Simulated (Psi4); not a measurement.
**ClCs (CsCl) at 5 levels**

Wanted: a comparison of 5 runs (HF/def2-TZVP, PBE0/def2-SVP, BP86/def2-SVPD, PBE0/def2-TZVP) of ClCs (CsCl). 

Program for the calculation: Psi4 1.11.

### Step 1. The structure to begin with

ClCs has 2 atoms, charge 0, and is taken as a singlet. SMILES: `[Cl][Cs]`. Geometry: the measured bond length.

Bond lengths: Cl1–Cs2 2.906 Å.

### Step 2. Energy and gradient at HF/def2-TZVP (core potential) (run 1)

calc.in

```
memory 1600 mb

molecule {
  0 1
  Cl
  Cs 1 r2

  r2 = 2.906272
  units angstrom
  symmetry c1
}

set puream true
set e_convergence 1e-09
set d_convergence 1e-08
set scf_type pk

result = gradient('hf/def2-TZVP')
print_variables()
```

The run is started by

```console
psi4 calc.in calc.out -n 1
```

calc.out:

```text
Psi4 1.11 release

gradient() will perform analytic gradient computation.

   => Loading Basis Set <=

    Name: DEF2-TZVP
    Role: ORBITAL
    Keyword: BASIS

    !!!  WARNING: ECP capability is in beta. Please check occupations closely.  !!!

         ---------------------------------------------------------
                                   SCF
                              RHF Reference
                        1 Threads,   1525 MiB Core
         ---------------------------------------------------------

  ==> Geometry <==

    Molecular point group: c1
    Full point group: C_inf_v

    Geometry (in Angstrom), charge = 0, multiplicity = 1:

       Center              X                  Y                   Z               Mass
    ------------   -----------------  -----------------  -----------------  -----------------
         CL           0.000000000000     0.000000000000    -2.300884548728    34.968852682000
         CS           0.000000000000     0.000000000000     0.605387451272   132.905451961000

  Running in c1 symmetry.

[... 84 lines left out ...]
   @RHF iter   1:  -479.39622428208213   -7.73211e-01   4.75569e-03 DIIS/ADIIS
[... 2 lines left out ...]
   @RHF iter   4:  -479.45166604332377   -9.60903e-05   3.00827e-05 DIIS
[... 2 lines left out ...]
   @RHF iter   7:  -479.45167627985023   -3.35008e-08   4.96512e-07 DIIS
[... 2 lines left out ...]
   @RHF iter  10:  -479.45167628105236   -2.95586e-12   3.73031e-09 DIIS
[... 29 lines left out ...]
  @RHF Final Energy:  -479.45167628105236
[... 5 lines left out ...]
    Two-Electron Energy =                 219.4677472486366980
[... 16 lines left out ...]
 Dipole Y            :          0.0000000            0.0000000            0.0000000
[... 73 lines left out ...]
  "SCF TOTAL ENERGY"         =>    -479.451676281052
[... 2 lines left out ...]
  Array Variable Map:
  ----------------------------------------------------------------------------
  "CURRENT DIPOLE"           =>       0.000000000080 ... 4.269352315725 1 by 3
  "CURRENT GRADIENT"         =>      -0.000000000001 ... -0.011855073349 2 by 3
  "HF TOTAL GRADIENT"        =>      -0.000000000001 ... -0.011855073349 2 by 3
  "SCF DIPOLE"               =>       0.000000000080 ... 4.269352315725 1 by 3
  "SCF TOTAL ENERGIES"       =>    -478.623012865611 ... -479.451676281052 1 by 11
  "SCF TOTAL GRADIENT"       =>      -0.000000000001 ... -0.011855073349 2 by 3

    Psi4 run time: 0:00:03.37
```

It took 5.1 s on 1 thread of Intel Xeon Platinum 8259CL at 2.50GHz (Skylake/Cascade Lake), shared host; peak memory 0.24 GiB.

### Step 3. Energy and forces at PBE0/def2-SVP (core potential) (run 2)

clcs.xyz

```xyz
2
ClCs
Cl     0.000000     0.000000     0.000000
Cs     0.000000     0.000000     2.906272
```

job.py

```python
import psi4

psi4.set_memory(1600000000)
psi4.set_num_threads(1)
psi4.core.set_output_file('run.log', False)

with open('clcs.xyz') as f:
    atoms = ''.join(f.readlines()[2:])
geom = psi4.geometry('0 1\n' + atoms + 'symmetry c1')

psi4.set_options({
    'puream': True,
    'e_convergence': 1e-09,
    'd_convergence': 1e-08,
    'scf_type': 'pk',
    'dft_radial_points': 99,
    'dft_spherical_points': 590,
})

E, wfn = psi4.gradient("pbe0/def2-SVP", molecule=geom, return_wfn=True)
psi4.oeprop(wfn, "DIPOLE", "MULLIKEN_CHARGES", "QUADRUPOLE", title="PBE0")
print('gradient / Eh bohr^-1')
print(E.np.round(6))
print(f'energy = {wfn.energy():.10f} Eh')
for k, v in sorted(psi4.core.scalar_variables().items()):
    print(f'{k:45s} {v:18.10f}')
```

The run is started by

```console
python job.py
```

run.log, shortened:

```text
[...]
    !!!  WARNING: ECP capability is in beta. Please check occupations closely.  !!!
[...]
  Running in c1 symmetry.
[...]
   @RKS iter   3:  -480.13417531701344   -1.30552e-01   9.30947e-04 ADIIS/DIIS
[...]
   @RKS iter   9:  -480.13550552285807   -3.10365e-11   1.30800e-08 DIIS
[...]
  Mulliken Charges: (a.u.)
   Center  Symbol    Alpha    Beta     Spin     Total
       1    CL     8.77353  8.77353  0.00000 -0.54707
       2    CS     4.22647  4.22647  0.00000  0.54707
   Total alpha = 13.00000, Total beta = 13.00000, Total charge = -0.00000
```

On the terminal:

```text
gradient / Eh bohr^-1
[[-0.        0.        0.00325 ]
 [ 0.        0.       -0.003247]]
energy = -480.1355055229 Eh
CURRENT ENERGY                                   -480.1355055229
CURRENT REFERENCE ENERGY                         -480.1355055229
DD SOLVATION ENERGY                                 0.0000000000
DFT FUNCTIONAL TOTAL ENERGY                      -480.1355055229
DFT TOTAL ENERGY                                 -480.1355055229
DFT VV10 ENERGY                                     0.0000000000
DFT XC ENERGY                                     -23.7504040694
GRID ELECTRONS ALPHA                               13.0000000609
GRID ELECTRONS BETA                                13.0000000609
GRID ELECTRONS TOTAL                               26.0000001217
NUCLEAR REPULSION ENERGY                           27.8584087217
ONE-ELECTRON ENERGY                              -726.6932520603
PCM POLARIZATION ENERGY                             0.0000000000
PE ENERGY                                           0.0000000000
SCF ITERATION ENERGY                             -480.1355055229
SCF ITERATIONS                                     10.0000000000
SCF TOTAL ENERGY                                 -480.1355055229
TWO-ELECTRON ENERGY                               242.4497418851
XC GRID RADIAL POINTS                              99.0000000000
XC GRID SPHERICAL POINTS                          590.0000000000
XC GRID TOTAL POINTS                           111386.0000000000
```

Wall time 6.6 s (1 thread of Intel Xeon Platinum 8259CL at 2.50GHz (Skylake/Cascade Lake), shared host); peak memory 0.33 GiB.

Runs 3 to 4 aren't shown in full; the table further down has their settings and results.

### Step 4. Energy and gradient at PBE0/def2-TZVP (core potential) (run 5)

clcs.xyz is that of step 3.

clcs.py

```python
import psi4

psi4.set_memory('1600 MB')
psi4.set_num_threads(1)
psi4.core.set_output_file('clcs.out', False)

with open('clcs.xyz') as f:
    atoms = ''.join(f.readlines()[2:])
molecule = psi4.geometry('0 1\n' + atoms + 'symmetry c1\nno_reorient\nno_com')

options = {'basis': 'def2-TZVP', 'puream': True, 'e_convergence': 1e-09, 'd_convergence': 1e-08, 'scf_type': 'pk', 'dft_radial_points': 99, 'dft_spherical_points': 590}
psi4.set_options(options)

e, wfn = psi4.gradient('pbe0', molecule=molecule, return_wfn=True)
print('gradient / Eh bohr^-1')
print(e.np.round(6))
print(f'energy = {wfn.energy():.10f} Eh')
```

The run is started by

```console
python clcs.py
```

clcs.out, shortened:

```text
[...]
    !!!  WARNING: ECP capability is in beta. Please check occupations closely.  !!!
[...]
  Running in c1 symmetry.
[...]
   @RKS iter   2:  -480.12014153694116    8.08605e-02   8.63120e-03 ADIIS/DIIS
[...]
   @RKS iter   8:  -480.29742027171903   -1.77358e-08   2.84065e-07 DIIS
[...]
  -Total Gradient:
     Atom            X                  Y                   Z
    ------   -----------------  -----------------  -----------------
       1        0.000000000050    -0.000000000000     0.001914531719
       2       -0.000000000050     0.000000000000    -0.001911749293
[...]
```

Standard output:

```text
gradient / Eh bohr^-1
[[ 0.       -0.        0.001915]
 [-0.        0.       -0.001912]]
energy = -480.2974202721 Eh
```

It took 8.4 s on 1 thread of Intel Xeon Platinum 8259CL at 2.50GHz (Skylake/Cascade Lake), shared host; peak memory 0.43 GiB.

### Step 5. Overview of the runs

| run | level | task | integrals | integral approximation | energy (Eh) | dipole moment (D) | HOMO energy (eV) | LUMO energy (eV) | wall time |
| --- | --- | --- | --- | --- | --- | --- | --- | --- | --- |
| 1 | HF/def2-TZVP (core potential) | gradient | pk | none | -479.451676 | 10.85 | -9.01 | -0.17 | 5.1 s |
| 2 | PBE0/def2-SVP (core potential) | gradient | pk | none | -480.135506 | 9.78 | -5.68 | -1.17 | 6.6 s |
| 3 | BP86/def2-SVPD (Cholesky decomposition, core potential) | properties | cd | Cholesky | -480.388630 | 10.24 | -4.84 | -1.46 | 3.9 s |
| 4 | BP86/def2-SVPD (density fitting, core potential) | properties | mem_df | program's default | -480.388592 | 10.24 | -4.84 | -1.46 | 3.6 s |
| 5 | PBE0/def2-TZVP (core potential) | gradient | pk | none | -480.297420 | 10.16 | -6.00 | -1.11 | 8.4 s |

### Step 6. What came out

```
                       quantity          value
            run 5: total energy  -480.29742 Eh
           run 5: dipole moment        10.16 D
             run 5: HOMO energy       -6.00 eV
             run 5: LUMO energy       -1.11 eV
           run 5: HOMO–LUMO gap        4.89 eV
run 5: largest force on an atom     0.098 eV/Å
```

What this shows: The dipole moment runs from 9.78 D (PBE0/def2-SVP) to 10.85 D (HF/def2-TZVP). The HOMO–LUMO gap runs from 3.38 eV (BP86/def2-SVPD) to 8.84 eV (HF/def2-TZVP). Totals of different functionals can't be ranked against each other. All runs together took 28 s, the longest 8.4 s.
